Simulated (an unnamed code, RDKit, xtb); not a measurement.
# C3H7FO4S: which of the isomers drawn lies lowest?, part 2 of 2

Which of a sample of isomers of C3H7FO4S is the most stable in the gas at 298.15 K, and what are its properties? The sample is small against all isomers, and the most stable one of this formula need not be in it.

xtb, the unnamed code and PySCF; isolated molecules. The steps go on from the part before.

### 10 c084b at MP2/def2-TZVPP

The input, input.yaml:

```yaml
crystal:
  periodic: [false, false, false]
  atoms:
    - {symbol: C, position_ang: [2.986761, 1.348071, -1.367128]}
    - {symbol: C, position_ang: [0.817532, 0.624872, -0.891699]}
    - {symbol: C, position_ang: [-2.406953, 1.711288, -0.584275]}
    - {symbol: F, position_ang: [-0.036032, -0.405737, -1.175188]}
    - {symbol: O, position_ang: [1.910593, 0.473289, -1.688990]}
    - {symbol: O, position_ang: [0.177627, 1.851001, -1.232505]}
    - {symbol: O, position_ang: [-0.946649, 3.947472, -0.464646]}
    - {symbol: O, position_ang: [-0.487235, 2.074661, 1.239460]}
    - {symbol: S, position_ang: [-0.882860, 2.531014, -0.104441]}
    - {symbol: H, position_ang: [3.818833, 1.091675, -2.047280]}
    - {symbol: H, position_ang: [3.320681, 1.208998, -0.313281]}
    - {symbol: H, position_ang: [2.700868, 2.411052, -1.515624]}
    - {symbol: H, position_ang: [1.041319, 0.613351, 0.202466]}
    - {symbol: H, position_ang: [-2.622761, 1.987261, -1.631580]}
    - {symbol: H, position_ang: [-2.258850, 0.622249, -0.475796]}
    - {symbol: H, position_ang: [-3.194410, 2.083161, 0.097192]}
basis:
  gaussian: {orbitals: def2-TZVPP}
correlation: {method: mp2, frozen_orbitals: {C: 1, O: 1, S: 5, H: 0, F: 1}}
```

Run with:

```console
$ dft run input.yaml --threads 4 --pin off --max-ram 7830MiB --events-out events.jsonl --progress --plain --runs-dir runs
```

What it wrote:

```text
Warning: RAYON_NUM_THREADS=4 ignored (pool sized by the plan → 4); use --threads N
Functional definition: HF
  name "HF"
  exchange = exact_x
  correlation = 0
2400 factors; integrals over basis functions are off by at most 1.2e-3 eV
mean field evaluation 1: about -24869.3359 eV, gradient 6.9e1 eV
mean field evaluation 2: about -24869.9798 eV, gradient 7.0e1 eV
mean field evaluation 4: about -24878.7381 eV, gradient 7.0e0 eV
mean field evaluation 8: about -24878.8967 eV, gradient 8.0e-1 eV
mean field -24878.89804872 eV, -914.2826397676 hartree, gradient 3.3e-6 eV, S^2 0.000000; 0 other end points of the search recorded, 0 dependent functions left out
13 core orbitals not correlated: weight in the atoms' cores, before any rotation towards them, 1.000 or more for the frozen orbitals, at most 0.000 for the correlated occupied ones
reference -24878.89804872 eV, -914.2826397676 hartree; 28, 28 occupied and 347, 347 virtual orbitals, 2400 factors
second order -51.76838664 eV of doubles, -0.00000000 eV of singles
Total energy: -24930.66643535 eV, -916.1850928866 hartree
```

Run time: 17 s. Hardware: 4 threads of Arm Neoverse V1, shared host; peak memory 1.6 GiB.

### 11 c028d at CCSD(T)/def2-SVP

The input, input.yaml:

```yaml
crystal:
  periodic: [false, false, false]
  atoms:
    - {symbol: C, position_ang: [0.219998, 0.746994, 0.754820]}
    - {symbol: C, position_ang: [1.426565, 0.515601, 1.678809]}
    - {symbol: C, position_ang: [-1.733394, 0.391869, -2.032089]}
    - {symbol: F, position_ang: [-1.738955, 1.701601, -1.598440]}
    - {symbol: O, position_ang: [0.117901, -1.881234, 0.330440]}
    - {symbol: O, position_ang: [0.988537, -0.387101, -1.575973]}
    - {symbol: O, position_ang: [1.219895, -0.516780, 2.602584]}
    - {symbol: O, position_ang: [-1.509224, -0.479001, -0.955572]}
    - {symbol: S, position_ang: [0.097077, -0.616293, -0.426130]}
    - {symbol: H, position_ang: [-0.728927, 0.738595, 1.325474]}
    - {symbol: H, position_ang: [0.288583, 1.666352, 0.141888]}
    - {symbol: H, position_ang: [2.339802, 0.374105, 1.046556]}
    - {symbol: H, position_ang: [1.583613, 1.453905, 2.252024]}
    - {symbol: H, position_ang: [0.994458, -1.319210, 2.084258]}
    - {symbol: H, position_ang: [-0.943009, 0.280867, -2.805586]}
    - {symbol: H, position_ang: [-2.739988, 0.130720, -2.420021]}
basis:
  gaussian:
    orbitals: def2-SVP
correlation:
  method: ccsd_t
  frozen_orbitals: {C: 1, O: 1, S: 5, H: 0, F: 1}
```

Run with:

```console
$ dft run input.yaml --threads 4 --pin off --max-ram 7830MiB --events-out events.jsonl --progress --plain --runs-dir runs
```

What it wrote, cut to the lines that bear on the results:

```text
Warning: RAYON_NUM_THREADS=4 ignored (pool sized by the plan → 4); use --threads N
Functional definition: HF
  name "HF"
[...]
1603 factors; integrals over basis functions are off by at most 1.1e-3 eV
[...]
mean field -24856.18005666 eV, -913.4477689581 hartree, gradient 1.5e-6 eV, S^2 0.000000; 0 other end points of the search recorded, 0 dependent functions left out
13 core orbitals not correlated: weight in the atoms' cores, before any rotation towards them, 1.000 or more for the frozen orbitals, at most 0.000 for the correlated occupied ones
reference -24856.18005666 eV, -913.4477689581 hartree; 28, 28 occupied and 124, 124 virtual orbitals, 1603 factors
second order -40.70980169 eV of doubles, -0.00000000 eV of singles
cycle   1  -40.56309263 eV  change    1.5e-1 eV  update   1.7e-1
[...]
cycle   9  -41.93419607 eV  change   -3.2e-5 eV  update   4.1e-5
perturbative correction -1.25762212 eV, -0.0462167604 hartree
Total energy: -24899.37187484 eV, -915.0350390000 hartree
```

Run time: 94 s. Hardware: 4 threads of Arm Neoverse V1, shared host; peak memory 2 GiB.

### 12 The ranking

Energies in kcal/mol from c499b; G adds the thermal terms to the CCSD(T)/def2-SVP + MP2/def2-TZVPP - MP2/def2-SVP energy. The columns left of the relaxed level are at the tight-binding geometries.

```tsv
label	SMILES	spin	GFN2-xTB	HF/STO-3G	r2SCAN-D4/def2-SVP	PBE-D3(BJ)/def2-SVP	HF/def2-SVP	MP2/def2-SVP	CCSD(T)/def2-SVP + MP2/def2-TZVPP - MP2/def2-SVP	G	share at equilibrium	T1
c499b	CO[C@H](F)CS(=O)(=O)O	singlet	0.0	0.0	0.0	0.0	0.0	0.0	0.0	0.0	96.3 %	0.015
c084b	CO[C@H](F)OS(C)(=O)=O	singlet	-5.8	-13.6	-2.9	-2.0	-1.8	-0.5	1.8	1.9	3.6 %	0.015
c028d	O=S(=O)(CCO)OCF	singlet	-3.6	-7.1	-0.2	-0.5	3.3	1.0	2.9	4.4	0.1 %	0.015
c187c	CCO[C@H](F)S(=O)(=O)O	singlet	4.3	1.1	5.6	3.9	11.0	7.4	8.3	9.1	< 0.1 %	0.015
```

Lowest found: c499b, `CO[C@H](F)CS(=O)(=O)O`, a singlet. Bond lengths: C2–C3 1.521 Å, C2–F4 1.402 Å, C1–O5 1.424 Å, C2–O5 1.371 Å, C3–S9 1.815 Å, O6–S9 1.468 Å, O7–S9 1.474 Å, O8–S9 1.656 Å, C1–H10 1.105 Å, C1–H11 1.114 Å, C1–H12 1.111 Å, C2–H13 1.117 Å, C3–H14 1.107 Å, C3–H15 1.106 Å, O8–H16 0.982 Å. Some angles: C2–C3–S9 113.2°, C3–C2–F4 107.3°, C3–C2–O5 108.9°, F4–C2–O5 111.0°, C1–O5–C2 114.4°, C3–S9–O6 107.7°, C3–S9–O7 108.0°, C3–S9–O8 102.5°, O6–S9–O7 122.8°, O6–S9–O8 107.0°.

```xyz
16

C    -1.1772   -0.6225   -2.2252
C     0.5891    0.2783   -0.9639
C     1.0243    0.4966    0.4770
F     1.6752   -0.2867   -1.6465
O    -0.4926   -0.5642   -0.9784
O    -0.6482    2.5616    0.5504
O     0.4556    1.7748    2.7492
O    -1.4011    0.4469    1.6819
S    -0.1475    1.5003    1.4322
H    -2.0435   -1.2947   -2.0862
H    -1.5432    0.3850   -2.5269
H    -0.5233   -1.0272   -3.0269
H     0.3704    1.2512   -1.4665
H     1.9683    1.0734    0.5117
H     1.1568   -0.4668    1.0048
H    -1.3419    0.2071    2.6321
```

### 13 Outcome

What follows sums up all 2 parts.

| quantity | value |
| --- | --- |
| lowest structure found | CO[C@H](F)CS(=O)(=O)O, singlet |
| next finalist | CO[C@H](F)OS(C)(=O)=O, singlet, 1.9 kcal/mol higher in G |
| share at equilibrium, among the finalists | 96.3 % |
| funnel | 25 starts, 24 minima at GFN2-xTB, 16 screening runs, 6 relaxed, 4 ranked |

**Reading.** The search ends on `CO[C@H](F)CS(=O)(=O)O`. The margin, 1.9 kcal/mol, is modest. GFN2-xTB, r2SCAN-D4/def2-SVP, PBE-D3(BJ)/def2-SVP, HF/def2-SVP and MP2/def2-SVP favour the singlet CO[C@H](F)OS(C)(=O)=O; HF/STO-3G favours the singlet CO[C@H](F)OS(C)(=O)=O (c084c, not a finalist). 10 minima inside the window were never screened. Lowest found is not proven lowest: the search is finite, and each finalist counts with one conformer. Only 7 drawn patterns were tried, so whole families of isomers are missing, and the result ranks this sample alone.
